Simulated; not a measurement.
# Nb3BiW: one candidate structure, part 3 of 3

Where does Nb3BiW go from the start given, tetragonal perovskite type (P4mm, No. 99)?

DFT PBE, scalar-relativistic, plane waves, PAW. Earlier steps stand in the parts before.

## Step 4: Relaxing cell and atoms

File input.yaml:

```yaml
crystal:
  lattice:
    - [4.2103461651, 0.0, 0.0]
    - [0.0, 4.2103461651, 0.0]
    - [0.0, 0.0, 6.1262885037]
  atoms:
    - { symbol: Nb, position: [0.5, 0.5, 0.0768961317] }
    - { symbol: Nb, position: [0.0, 0.5, 0.3848749177] }
    - { symbol: Nb, position: [0.5, 0.0, 0.3848749177] }
    - { symbol: Bi, position: [0.0, 0.0, 0.9668371311] }
    - { symbol: W, position: [0.5, 0.5, 0.6465169017] }
basis:
  ecutwfc: 420
kpoints:
  mp_grid: { grid: [10, 10, 6] }
hamiltonian:
  xc: pbe
scf:
  occupations: { method: gaussian, width: 0.1 }
output:
  forces: true
  stress: true
  eigenvalues: true
relax:
  adjacent_minimum: "off"
  f_tol: 0.01
  max_steps: 80
  cell: { stress_tol: 0.05 }
```

Launch:

```sh
> dft run input.yaml --threads 1 --pin off --max-ram 2560MiB --backend cpu --events-out ev --progress --plain --runs-dir out
```

The log of the run:

```text
Warning: RAYON_NUM_THREADS=1 ignored (pool sized by the plan → 1); use --threads N
Engine: dft, aarch64-unknown-linux-gnu
Pseudopotentials: kind: paw
Pseudopotential: Nb, paw, valence charge 13, recommended cutoff 420 eV (normal), Nb.paw
Pseudopotential: Bi, paw, valence charge 15, recommended cutoff 420 eV (normal), Bi.paw
Pseudopotential: W, paw, valence charge 14, recommended cutoff 420 eV (normal), W.paw
Functional definition: PBE
  parameter kappa = 0.804
  parameter beta = 0.06672455060314922
  exchange = pbe_x(kappa = kappa, mu = beta*pi^2/3)
  correlation = pbe_c(beta = beta)
Crystal: 5 atoms, lattice volume = 108.601 Å³
Basis set: ecut = 420 eV, 2137 PW (Γ), exchange–correlation on 60×60×90 points (8 copies of the dense FFT grid, shifted against one another)
Bands: 41, of which v1, the nominal top of the filled ones, is band 34 counted from 1 (33 counted from 0)
Symmetry: 8 space group operations
Space group: P4mm (ITA 99), of the structure as read, at distance tolerance 4.8e-5 Å
k-points: 84 of 600 (time reversal used)
Non-local potential: Nb, projectors of the file, l = 0: 3, l = 1: 2, l = 2: 2, l = 3: 1
Non-local potential: Bi, projectors of the file, l = 0: 2, l = 1: 2, l = 2: 2, l = 3: 2
Non-local potential: W, projectors of the file, l = 0: 3, l = 1: 2, l = 2: 2, l = 3: 1
PAW form: soft (Blöchl's): semilocal exchange-correlation on the pseudo side does not see the compensation charge
PAW one-centre angular grid: Nb, 590 points (default); XC on 64 Gauss nodes
PAW one-centre angular grid: Bi, 590 points (default); XC on 64 Gauss nodes
PAW one-centre angular grid: W, 590 points (default); XC on 64 Gauss nodes
Initial density: superposition of atomic densities (neutral atoms: chi_scale 0, normalization atom), corrected by the library's trained network
Initial wavefunctions: pseudopotential atomic-orbital guess
Functional: x = pbe(κ = 0.804, μ = 0.2195149727645171), c = pbe(β = 0.06672455060314922)
SCF iter   1: F=—  HF=-36434.275128 eV  |F-HF|=—  |Δ(HF+E_count)|=         —  Δρ=8.74e-3  dr2=1.69e-1  ethr=1.77e-3  ⟨swp⟩=5.8  Hψ=13743  notcnv=0
preconditioner: auto → Kerker (q_TF=auto, 2.524 Å⁻¹)  [metal: Δε(μ)=0.020 eV  Ē_g=4.299 eV  σ=0.100 eV  W_gap=0.11  n_scr=28 (ndim 8)  ℏωp=18.2 eV  f_vac=0.000  D(μ)=4.42/eV (n_scr^D=36)]
SCF iter   2: F=—  HF=-36434.258478 eV  |F-HF|=—  |Δ(HF+E_count)|=   1.66e-2  Δρ=4.34e-3  dr2=3.83e-2  ethr=2.49e-4  ⟨swp⟩=1.0  Hψ=4117  notcnv=0  defer=2
SCF iter   3: F=—  HF=-36434.253561 eV  |F-HF|=—  |Δ(HF+E_count)|=   4.92e-3  Δρ=8.63e-4  dr2=1.17e-3  ethr=5.63e-5  ⟨swp⟩=1.9  Hψ=3669  notcnv=0  defer=2
SCF iter   4: F=—  HF=-36434.253376 eV  |F-HF|=—  |Δ(HF+E_count)|=   1.85e-4  Δρ=1.91e-4  dr2=6.59e-5  ethr=1.72e-6  ⟨swp⟩=2.0  Hψ=4215  notcnv=0  defer=2
SCF iter   5: F=—  HF=-36434.253344 eV  |F-HF|=—  |Δ(HF+E_count)|=   3.16e-5  Δρ=5.55e-5  dr2=5.90e-6  ethr=9.70e-8  ⟨swp⟩=2.0  Hψ=4361  notcnv=0  defer=2
SCF iter   6: F=—  HF=-36434.253344 eV  |F-HF|=—  |Δ(HF+E_count)|=   3.96e-7  Δρ=1.39e-5  dr2=3.83e-7  ethr=8.67e-9  ⟨swp⟩=2.0  Hψ=4318  notcnv=0  defer=2
SCF iter   7: F=-36434.253344 eV  HF=-36434.253344 eV  |F-HF|=1.01e-8  |Δ(HF+E_count)|=   2.35e-8  Δρ=3.26e-6  dr2=2.27e-8  ethr=1.47e-10  ⟨swp⟩=10.0  Hψ=14485  notcnv=0
SCF 1 converged in 7 iterations: F = -36434.253344 eV  dr2 = 2.27e-8
relax step   1: F+E_penalty+E_count = -36434.25334380 eV  Δ(F+E_penalty+E_count) = +0.000e0 eV  max|allowed force component| = 1.790e-1 eV/Å  Δτ_max = 0.0000 Å  P = -0.001 GPa  Ω = 108.601 Å³  (7 SCF iters, dr2 threshold 1.00e-7 eV, accepted)
Crystal: 5 atoms, lattice volume = 108.895 Å³
Initial density: handed on by an earlier stage of this run
Initial wavefunctions: those handed on with the density
iter 1 solved again at ethr=1.59e-5 eV; its pass at ethr=3.10e-3 eV (dr2=1.08e-2 eV) is discarded
SCF iter   1: F=—  HF=-36434.258025 eV  |F-HF|=—  |Δ(HF+E_count)|=         —  Δρ=2.13e-3  dr2=1.08e-2  ethr=1.59e-5  ⟨swp⟩=2.0  Hψ=14053  notcnv=0
preconditioner: auto → Kerker (q_TF=auto, 2.522 Å⁻¹)  [metal: Δε(μ)=0.015 eV  Ē_g=4.300 eV  σ=0.100 eV  W_gap=0.08  n_scr=28 (ndim 8)  ℏωp=18.1 eV  f_vac=0.000  D(μ)=4.52/eV (n_scr^D=36)]
SCF iter   2: F=—  HF=-36434.257008 eV  |F-HF|=—  |Δ(HF+E_count)|=   1.02e-3  Δρ=1.09e-3  dr2=2.42e-3  ethr=1.59e-5  ⟨swp⟩=1.0  Hψ=3444  notcnv=0
SCF iter   3: F=—  HF=-36434.256684 eV  |F-HF|=—  |Δ(HF+E_count)|=   3.23e-4  Δρ=1.63e-4  dr2=3.21e-5  ethr=3.56e-6  ⟨swp⟩=2.0  Hψ=4002  notcnv=0
SCF iter   4: F=—  HF=-36434.256649 eV  |F-HF|=—  |Δ(HF+E_count)|=   3.51e-5  Δρ=3.30e-5  dr2=1.59e-6  ethr=4.72e-8  ⟨swp⟩=2.1  Hψ=4944  notcnv=0
iter 5 did not close the SCF: its close was put off for the readings that it lacked (scf_convergence_deferred on its scf_iter line)
SCF iter   5: F=-36434.256649 eV  HF=-36434.256649 eV  |F-HF|=3.68e-8  |Δ(HF+E_count)|=   2.95e-9  Δρ=7.69e-6  dr2=1.04e-7  ethr=2.34e-9  ⟨swp⟩=2.1  Hψ=4780  notcnv=0
SCF iter   6: F=-36434.256649 eV  HF=-36434.256649 eV  |F-HF|=7.42e-10  |Δ(HF+E_count)|=  4.37e-11  Δρ=2.02e-6  dr2=5.68e-9  ethr=1.53e-10  ⟨swp⟩=2.6  Hψ=11831  notcnv=0
SCF 2 converged in 6 iterations: F = -36434.256649 eV  dr2 = 5.68e-9
relax step   2: F+E_penalty+E_count = -36434.25664910 eV  Δ(F+E_penalty+E_count) = -3.305e-3 eV  max|allowed force component| = 3.233e-2 eV/Å  Δτ_max = 0.0260 Å  P = +0.166 GPa  Ω = 108.895 Å³  energy of the carried Pulay correction = -6.158e-5 eV  (6 SCF iters, dr2 threshold 5.00e-7 eV, accepted)
Crystal: 5 atoms, lattice volume = 109.449 Å³
iter 1 solved again at ethr=3.79e-6 eV; its pass at ethr=3.10e-3 eV (dr2=2.58e-3 eV) is discarded
SCF iter   1: F=—  HF=-36434.257308 eV  |F-HF|=—  |Δ(HF+E_count)|=         —  Δρ=9.19e-4  dr2=2.75e-3  ethr=3.79e-6  ⟨swp⟩=2.1  Hψ=15911  notcnv=0
preconditioner: auto → Kerker (q_TF=auto, 2.520 Å⁻¹)  [metal: Δε(μ)=0.010 eV  Ē_g=4.286 eV  σ=0.100 eV  W_gap=0.06  n_scr=28 (ndim 8)  ℏωp=18.1 eV  f_vac=0.000  D(μ)=4.53/eV (n_scr^D=36)]
SCF iter   2: F=—  HF=-36434.257049 eV  |F-HF|=—  |Δ(HF+E_count)|=   2.59e-4  Δρ=4.93e-4  dr2=7.36e-4  ethr=3.79e-6  ⟨swp⟩=1.0  Hψ=3444  notcnv=0
SCF iter   3: F=—  HF=-36434.256923 eV  |F-HF|=—  |Δ(HF+E_count)|=   1.26e-4  Δρ=1.06e-4  dr2=4.32e-5  ethr=1.08e-6  ⟨swp⟩=2.1  Hψ=4241  notcnv=0
SCF iter   4: F=—  HF=-36434.256889 eV  |F-HF|=—  |Δ(HF+E_count)|=   3.44e-5  Δρ=3.14e-5  dr2=1.63e-6  ethr=6.36e-8  ⟨swp⟩=2.0  Hψ=4356  notcnv=0
iter 5 did not close the SCF: its close was put off for the readings that it lacked (scf_convergence_deferred on its scf_iter line)
SCF iter   5: F=-36434.256889 eV  HF=-36434.256889 eV  |F-HF|=3.74e-8  |Δ(HF+E_count)|=   1.16e-7  Δρ=8.61e-6  dr2=1.24e-7  ethr=2.40e-9  ⟨swp⟩=2.0  Hψ=4536  notcnv=0
SCF iter   6: F=-36434.256889 eV  HF=-36434.256889 eV  |F-HF|=3.91e-9  |Δ(HF+E_count)|=   1.47e-8  Δρ=2.01e-6  dr2=9.53e-9  ethr=1.82e-10  ⟨swp⟩=2.9  Hψ=12905  notcnv=0
SCF 3 converged in 6 iterations: F = -36434.256889 eV  dr2 = 9.53e-9
relax step   3: F+E_penalty+E_count = -36434.25688858 eV  Δ(F+E_penalty+E_count) = -2.395e-4 eV  max|allowed force component| = 1.503e-2 eV/Å  Δτ_max = 0.0179 Å  P = -0.253 GPa  Ω = 109.449 Å³  energy of the carried Pulay correction = -1.772e-4 eV  (6 SCF iters, dr2 threshold 1.25e-7 eV, accepted)
Crystal: 5 atoms, lattice volume = 109.156 Å³
iter 1 solved again at ethr=5.42e-7 eV; its pass at ethr=3.10e-3 eV (dr2=3.69e-4 eV) is discarded
SCF iter   1: F=—  HF=-36434.257171 eV  |F-HF|=—  |Δ(HF+E_count)|=         —  Δρ=2.94e-4  dr2=3.92e-4  ethr=5.42e-7  ⟨swp⟩=2.0  Hψ=15561  notcnv=0
preconditioner: auto → Kerker (q_TF=auto, 2.521 Å⁻¹)  [metal: Δε(μ)=0.002 eV  Ē_g=4.293 eV  σ=0.100 eV  W_gap=0.01  n_scr=28 (ndim 8)  ℏωp=18.1 eV  f_vac=0.000  D(μ)=4.49/eV (n_scr^D=36)]
SCF iter   2: F=—  HF=-36434.257140 eV  |F-HF|=—  |Δ(HF+E_count)|=   3.10e-5  Δρ=1.39e-4  dr2=9.45e-5  ethr=5.42e-7  ⟨swp⟩=1.0  Hψ=3444  notcnv=0
SCF iter   3: F=—  HF=-36434.257101 eV  |F-HF|=—  |Δ(HF+E_count)|=   3.93e-5  Δρ=3.31e-5  dr2=5.12e-6  ethr=1.39e-7  ⟨swp⟩=2.0  Hψ=4214  notcnv=0
iter 4 did not close the SCF: its close was put off for the readings that it lacked (scf_convergence_deferred on its scf_iter line)
SCF iter   4: F=-36434.257100 eV  HF=-36434.257100 eV  |F-HF|=5.42e-8  |Δ(HF+E_count)|=   1.08e-6  Δρ=9.14e-6  dr2=1.57e-7  ethr=7.53e-9  ⟨swp⟩=2.0  Hψ=4416  notcnv=0
iter 5 did not close the SCF: its close was put off for the readings that it lacked (scf_convergence_deferred on its scf_iter line)
SCF iter   5: F=-36434.257100 eV  HF=-36434.257100 eV  |F-HF|=7.53e-9  |Δ(HF+E_count)|=   9.57e-9  Δρ=2.67e-6  dr2=1.77e-8  ethr=2.31e-10  ⟨swp⟩=2.0  Hψ=4520  notcnv=0
SCF iter   6: F=-36434.257100 eV  HF=-36434.257100 eV  |F-HF|=2.47e-10  |Δ(HF+E_count)|=  3.06e-10  Δρ=5.58e-7  dr2=6.66e-10  ethr=2.61e-11  ⟨swp⟩=2.0  Hψ=9034  notcnv=0
SCF 4 converged in 6 iterations: F = -36434.257100 eV  dr2 = 6.66e-10
relax step   4: F+E_penalty+E_count = -36434.25709987 eV  Δ(F+E_penalty+E_count) = -2.113e-4 eV  max|allowed force component| = 1.309e-2 eV/Å  Δτ_max = 0.0019 Å  P = +0.064 GPa  Ω = 109.156 Å³  energy of the carried Pulay correction = -1.161e-4 eV  (6 SCF iters, dr2 threshold 2.21e-7 eV, accepted)
Crystal: 5 atoms, lattice volume = 109.198 Å³
iter 1 solved again at ethr=4.22e-7 eV; its pass at ethr=3.10e-3 eV (dr2=2.87e-4 eV) is discarded
SCF iter   1: F=—  HF=-36434.257182 eV  |F-HF|=—  |Δ(HF+E_count)|=         —  Δρ=2.82e-4  dr2=2.85e-4  ethr=4.22e-7  ⟨swp⟩=1.9  Hψ=13268  notcnv=0
preconditioner: auto → Kerker (q_TF=auto, 2.521 Å⁻¹)  [metal: Δε(μ)=0.010 eV  Ē_g=4.292 eV  σ=0.100 eV  W_gap=0.06  n_scr=28 (ndim 8)  ℏωp=18.1 eV  f_vac=0.000  D(μ)=4.51/eV (n_scr^D=36)]
SCF iter   2: F=—  HF=-36434.257165 eV  |F-HF|=—  |Δ(HF+E_count)|=   1.68e-5  Δρ=1.30e-4  dr2=5.87e-5  ethr=4.19e-7  ⟨swp⟩=1.0  Hψ=3444  notcnv=0
SCF iter   3: F=—  HF=-36434.257134 eV  |F-HF|=—  |Δ(HF+E_count)|=   3.16e-5  Δρ=2.18e-5  dr2=7.14e-7  ethr=8.63e-8  ⟨swp⟩=2.0  Hψ=3706  notcnv=0
SCF iter   4: F=—  HF=-36434.257135 eV  |F-HF|=—  |Δ(HF+E_count)|=   1.51e-6  Δρ=4.28e-6  dr2=4.02e-8  ethr=1.05e-9  ⟨swp⟩=2.1  Hψ=4545  notcnv=0
iter 5 did not close the SCF: its close was put off for the readings that it lacked (scf_convergence_deferred on its scf_iter line)
SCF iter   5: F=-36434.257135 eV  HF=-36434.257135 eV  |F-HF|=1.81e-9  |Δ(HF+E_count)|=   2.53e-9  Δρ=1.20e-6  dr2=3.49e-9  ethr=5.91e-11  ⟨swp⟩=2.0  Hψ=4413  notcnv=0
SCF iter   6: F=-36434.257135 eV  HF=-36434.257135 eV  |F-HF|=1.02e-10  |Δ(HF+E_count)|=  4.95e-10  Δρ=3.72e-7  dr2=2.65e-10  ethr=5.13e-12  ⟨swp⟩=2.2  Hψ=11345  notcnv=0
SCF 5 converged in 6 iterations: F = -36434.257135 eV  dr2 = 2.65e-10
relax step   5: F+E_penalty+E_count = -36434.25713534 eV  Δ(F+E_penalty+E_count) = -3.547e-5 eV  max|allowed force component| = 2.175e-3 eV/Å  Δτ_max = 0.0034 Å  P = +0.002 GPa  Ω = 109.198 Å³  energy of the carried Pulay correction = -1.249e-4 eV  (6 SCF iters, dr2 threshold 1.19e-8 eV, accepted)
Initial wavefunctions: pseudopotential atomic-orbital guess (no wavefunctions were taken with the density)
iter 1 solved again at ethr=2.05e-8 eV; its pass at ethr=3.10e-3 eV (dr2=1.39e-5 eV) is discarded
SCF iter   1: F=—  HF=-36434.257277 eV  |F-HF|=—  |Δ(HF+E_count)|=         —  Δρ=4.83e-5  dr2=6.58e-8  ethr=2.05e-8  ⟨swp⟩=4.2  Hψ=25175  notcnv=0
preconditioner: auto → Kerker (q_TF=auto, 2.521 Å⁻¹)  [metal: Δε(μ)=0.011 eV  Ē_g=4.291 eV  σ=0.100 eV  W_gap=0.06  n_scr=28 (ndim 8)  ℏωp=18.1 eV  f_vac=0.000  D(μ)=4.51/eV (n_scr^D=36)]
SCF iter   2: F=—  HF=-36434.257261 eV  |F-HF|=—  |Δ(HF+E_count)|=   1.58e-5  Δρ=2.45e-5  dr2=1.70e-8  ethr=9.68e-11  ⟨swp⟩=2.0  Hψ=4723  notcnv=0
SCF iter   3: F=—  HF=-36434.257264 eV  |F-HF|=—  |Δ(HF+E_count)|=   2.99e-6  Δρ=3.95e-7  dr2=6.50e-11  ethr=2.50e-11  ⟨swp⟩=1.0  Hψ=3444  notcnv=0
iter 4 did not close the SCF: its close was put off for the readings that it lacked (scf_convergence_deferred on its scf_iter line)
SCF iter   4: F=-36434.257264 eV  HF=-36434.257264 eV  |F-HF|=0.00e0  |Δ(HF+E_count)|=  1.75e-10  Δρ=1.12e-7  dr2=1.38e-11  ethr=1.00e-12  ⟨swp⟩=1.4  Hψ=3551  notcnv=0
iter 5 did not close the SCF: its close was put off for the readings that it lacked (scf_convergence_deferred on its scf_iter line)
SCF iter   5: F=-36434.257264 eV  HF=-36434.257264 eV  |F-HF|=1.46e-11  |Δ(HF+E_count)|=  7.28e-12  Δρ=4.30e-8  dr2=3.39e-12  ethr=1.00e-12  ⟨swp⟩=1.0  Hψ=3444  notcnv=0
iter 6 did not close the SCF: its close was put off for the readings that it lacked (scf_convergence_deferred on its scf_iter line)
SCF iter   6: F=-36434.257264 eV  HF=-36434.257264 eV  |F-HF|=7.28e-12  |Δ(HF+E_count)|=  7.28e-12  Δρ=1.43e-8  dr2=4.24e-13  ethr=1.00e-12  ⟨swp⟩=1.0  Hψ=3444  notcnv=0
iter 7 did not close the SCF: its close was put off for the readings that it lacked (scf_convergence_deferred on its scf_iter line)
SCF iter   7: F=-36434.257264 eV  HF=-36434.257264 eV  |F-HF|=0.00e0  |Δ(HF+E_count)|=  7.28e-12  Δρ=4.56e-9  dr2=1.90e-14  ethr=1.00e-12  ⟨swp⟩=1.0  Hψ=3444  notcnv=0
SCF iter   8: F=-36434.257264 eV  HF=-36434.257264 eV  |F-HF|=0.00e0  |Δ(HF+E_count)|=  7.28e-12  Δρ=1.48e-9  dr2=3.53e-15  ethr=1.00e-12  ⟨swp⟩=2.1  Hψ=8371  notcnv=0
SCF 6 converged in 8 iterations: F = -36434.257264 eV  dr2 = 3.53e-15
relax step   6: F+E_penalty+E_count = -36434.25726422 eV  Δ(F+E_penalty+E_count) = -1.289e-4 eV  max|allowed force component| = 2.181e-3 eV/Å  Δτ_max = 0.0000 Å  P = +0.001 GPa  Ω = 109.198 Å³  stress off target by 6.42e-3 GPa  SCF on the basis re-selected at this cell (its energy is not comparable with the rows above)  (8 SCF iters)
basis re-selected at this cell: Δ(F+E_penalty+E_count) = -1.289e-4 eV, ΔP = -0.000 GPa vs the last step (what re-selecting the basis moved, of the pressure what is left beyond the Pulay correction that the steps carried, after the strain that the cell walked since its last selection, with what the two solves' SCF thresholds leave and, on support functions, any second-order correction that the steps lacked; it is no measure of the basis error at this ecutwfc). This SCF's stress stands 6.42e-3 GPa from its target on what of the cell is left free (relax.cell.stress_tol is 5.00e-2 GPa) and its largest allowed force component is 2.18e-3 eV/Å (relax.f_tol is 1.00e-2 eV/Å): within both
SCF converged after 8 iterations
Free energy (F): -36434.257264 eV
Harris-Foulkes:  -36434.257264 eV  (|F-HF|=0.00e0)
Internal energy: -36434.234708 eV  (E = F + TS)
E sigma→0 (E₀):  -36434.245986 eV
Entropy (-TS):   -0.022556 eV (-4.511 meV/atom)
Fermi energy:    15.191016 eV
--- Per-component energies (eV) ---
  E_band       = -514.151549
  E_kinetic    = 1936.256200
  E_local      = -4893.510876  (includes V_loc(G=0)·N_el)
  E_nonlocal   = 928.052904
  E_hartree    = 1634.881693
  E_xc         = -941.286874
  E_vxc        = -1017.562295  (∫ρ·V_xc dr)
  E_paw        = -28448.738123  (= ΣΔE_a)
  E_vpaw       = -737.150389  (= ΣTr[D̂ρ^β])
  E_aug_tail   = -0.000478  (compensation charges beyond the density's cutoff)
  E_ewald      = -6649.889152
  E_smearing   = -0.022556  (= −TS)
  E_closure    = 0.000000  (closes the sum)
  Σ components = -36434.257264   (vs F -36434.257264, Δ=0.00e0)
--- Forces (eV/Å), atoms counted from 1 ---
  atom   1  Nb    -0.00000000    -0.00000000     0.00218144
  atom   2  Nb     0.00000000    -0.00000000    -0.00178609
  atom   3  Nb    -0.00000000     0.00000000    -0.00178609
  atom   4  Bi    -0.00000000    -0.00000000     0.00017166
  atom   5  W      0.00000000     0.00000000     0.00121886
  max |Σ_I F_I| component: 2.16e-7 eV/Å
--- Stress (GPa, compression-positive) ---
        0.005313       0.000000       0.000000
        0.000000       0.005313       0.000000
       -0.000000       0.000000      -0.006420
  P = ⅓ Tr σ = 0.0014 GPa (0.014 kbar)
--- Band table (eV; the first three rows and the last of 84) ---
  k-point 0: bands = ["-58.0221", "-39.4683", "-39.2160", "-39.1162", "-22.3952", "-22.3502", "-22.3502", "-15.8374", "-15.8374", "-15.7263", "-15.4022", "-15.4022", "-15.2393", "-15.1305", "-14.9965", "-14.9965", "-7.4340", "-7.4092", "-7.4019", "-7.3918", "-7.3918", "3.7315", "9.8861", "11.6129", "12.2862", "12.4301", "12.7117", "13.0997", "13.0997", "13.7749", "13.7749", "13.9348", "15.0135", "15.3258", "15.3258", "15.8198", "16.3252", "16.9303", "17.0832", "17.0832", "18.3360"]
  k-point 1: bands = ["-58.0221", "-39.4687", "-39.2156", "-39.1162", "-22.3946", "-22.3502", "-22.3502", "-15.8395", "-15.8395", "-15.7187", "-15.4008", "-15.4008", "-15.2393", "-15.1409", "-14.9957", "-14.9957", "-7.4340", "-7.4091", "-7.4018", "-7.3918", "-7.3918", "3.7573", "9.9203", "11.1787", "12.4430", "12.7631", "12.8090", "13.0026", "13.0026", "13.7890", "13.7890", "14.1388", "14.8094", "15.4847", "15.4847", "15.6809", "15.8964", "17.0858", "17.2189", "17.2189", "18.3177"]
  k-point 2: bands = ["-58.0221", "-39.4695", "-39.2148", "-39.1162", "-22.3935", "-22.3501", "-22.3501", "-15.8435", "-15.8435", "-15.7026", "-15.3980", "-15.3980", "-15.2394", "-15.1626", "-14.9943", "-14.9943", "-7.4340", "-7.4089", "-7.4017", "-7.3916", "-7.3916", "3.8103", "9.8256", "11.0600", "12.4696", "12.8498", "12.8498", "13.0725", "13.0865", "13.7799", "13.7799", "14.3525", "14.3879", "15.4443", "15.4657", "15.8574", "15.8574", "17.3344", "17.4944", "17.4944", "18.1874"]
  k-point 83: bands = ["-58.0218", "-39.4348", "-39.1831", "-39.1831", "-22.4196", "-22.3444", "-22.3444", "-16.0209", "-15.7879", "-15.7879", "-15.6687", "-15.1359", "-15.1221", "-15.1221", "-14.9927", "-14.9708", "-7.4386", "-7.3980", "-7.3961", "-7.3961", "-7.3649", "4.5223", "11.5528", "11.5528", "12.2155", "12.4240", "12.4240", "12.6294", "13.3443", "14.2409", "14.3090", "14.3090", "14.3832", "15.0115", "15.6129", "15.6129", "16.4866", "16.5180", "16.5180", "16.5740", "17.3688"]
--- Relaxed structure (5 steps of the walk, 5 accepted, 1 SCFs on fresh bases) ---
  F+E_penalty+E_count = -36434.25726422 eV   max|allowed force component| = 2.181e-3 eV/Å   (the final SCF, on the basis selected at the relaxed cell)
  cell:  # Å, volume = 109.1981 Å³
    - [4.220848818804413, -2.1245026882174192e-35, 1.359681720459148e-32]
    - [-2.1245026882174192e-35, 4.220848818804413, 0.0]
    - [1.978412739975283e-32, 0.0, 6.129363286871515]
  atoms:
    - { symbol: Nb, position: [0.5, 0.5, 0.07720979523781624] }
    - { symbol: Nb, position: [-5.123192851917136e-34, 0.5, 0.383380097352857] }
    - { symbol: Nb, position: [0.5, -9.044908010258717e-69, 0.383380097352857] }
    - { symbol: Bi, position: [1.6375920008806566e-33, 8.236092143148846e-84, 0.9737595788329005] }
    - { symbol: W, position: [0.5, 0.5, 0.6422704311235694] }
```

Run time: 4.3 min. Hardware: 1 thread of Arm Neoverse V1, shared host; peak memory 0.56 GiB.

The steps of the relaxation:

| step | energy from step 1 (eV/cell) | largest force component (eV/Å) | pressure (GPa) | volume (Å³) |
| --- | --- | --- | --- | --- |
| 1 | 0.0000 | 0.1790 | 0.00 | 108.60 |
| 2 | -0.0033 | 0.0323 | 0.17 | 108.89 |
| 3 | -0.0035 | 0.0150 | -0.25 | 109.45 |
| 4 | -0.0038 | 0.0131 | 0.06 | 109.16 |
| 5 | -0.0038 | 0.0022 | 0.00 | 109.20 |
| 6 | -0.0039 | 0.0022 | 0.00 | 109.20 |

Step 1 is the start. Step 6 repeats the geometry before it on a plane-wave basis chosen anew for that cell, so its energy need not be comparable with the rows above.

|  | before | after | change |
| --- | --- | --- | --- |
| a (Å) | 4.210 | 4.221 | +0.2 % |
| b (Å) | 4.210 | 4.221 | +0.2 % |
| c (Å) | 6.126 | 6.129 | +0.1 % |
| volume (Å³/atom) | 21.72 | 21.84 | +0.5 % |
| shortest distance (Å) | 2.637 | 2.640 | +0.1 % |
| space group (0.01 Å) | P4mm | P4mm | same |

Forces and stress were held to the start's 8 operations: a distortion of lower symmetry was not tested.

## Step 5: Results

The summary covers parts 1 to 3. Changes of volume or cell count from the first structure of part 1.

Formation energies count from the elements, computed with the same settings in runs not shown here.

```
                          quantity                                                                      value
                              cell  a = 4.221 Å, b = 4.221 Å, c = 6.129 Å, α = 90.00°, β = 90.00°, γ = 90.00°
                       space group                                                              P4mm (No. 99)
                            volume                                                              21.84 Å³/atom
                   gap on the mesh                                                               none (metal)
formation energy from the elements                                                             +0.796 eV/atom
```

**Reading.** The space group stayed P4mm, and from the first guess the volume went from 16.22 to 21.84 Å³/atom. The formation energy of +0.80 eV/atom is positive, so the elements lie lower than this structure; another structure of the compound can lie lower. The runs treat Bi, W without spin-orbit coupling.
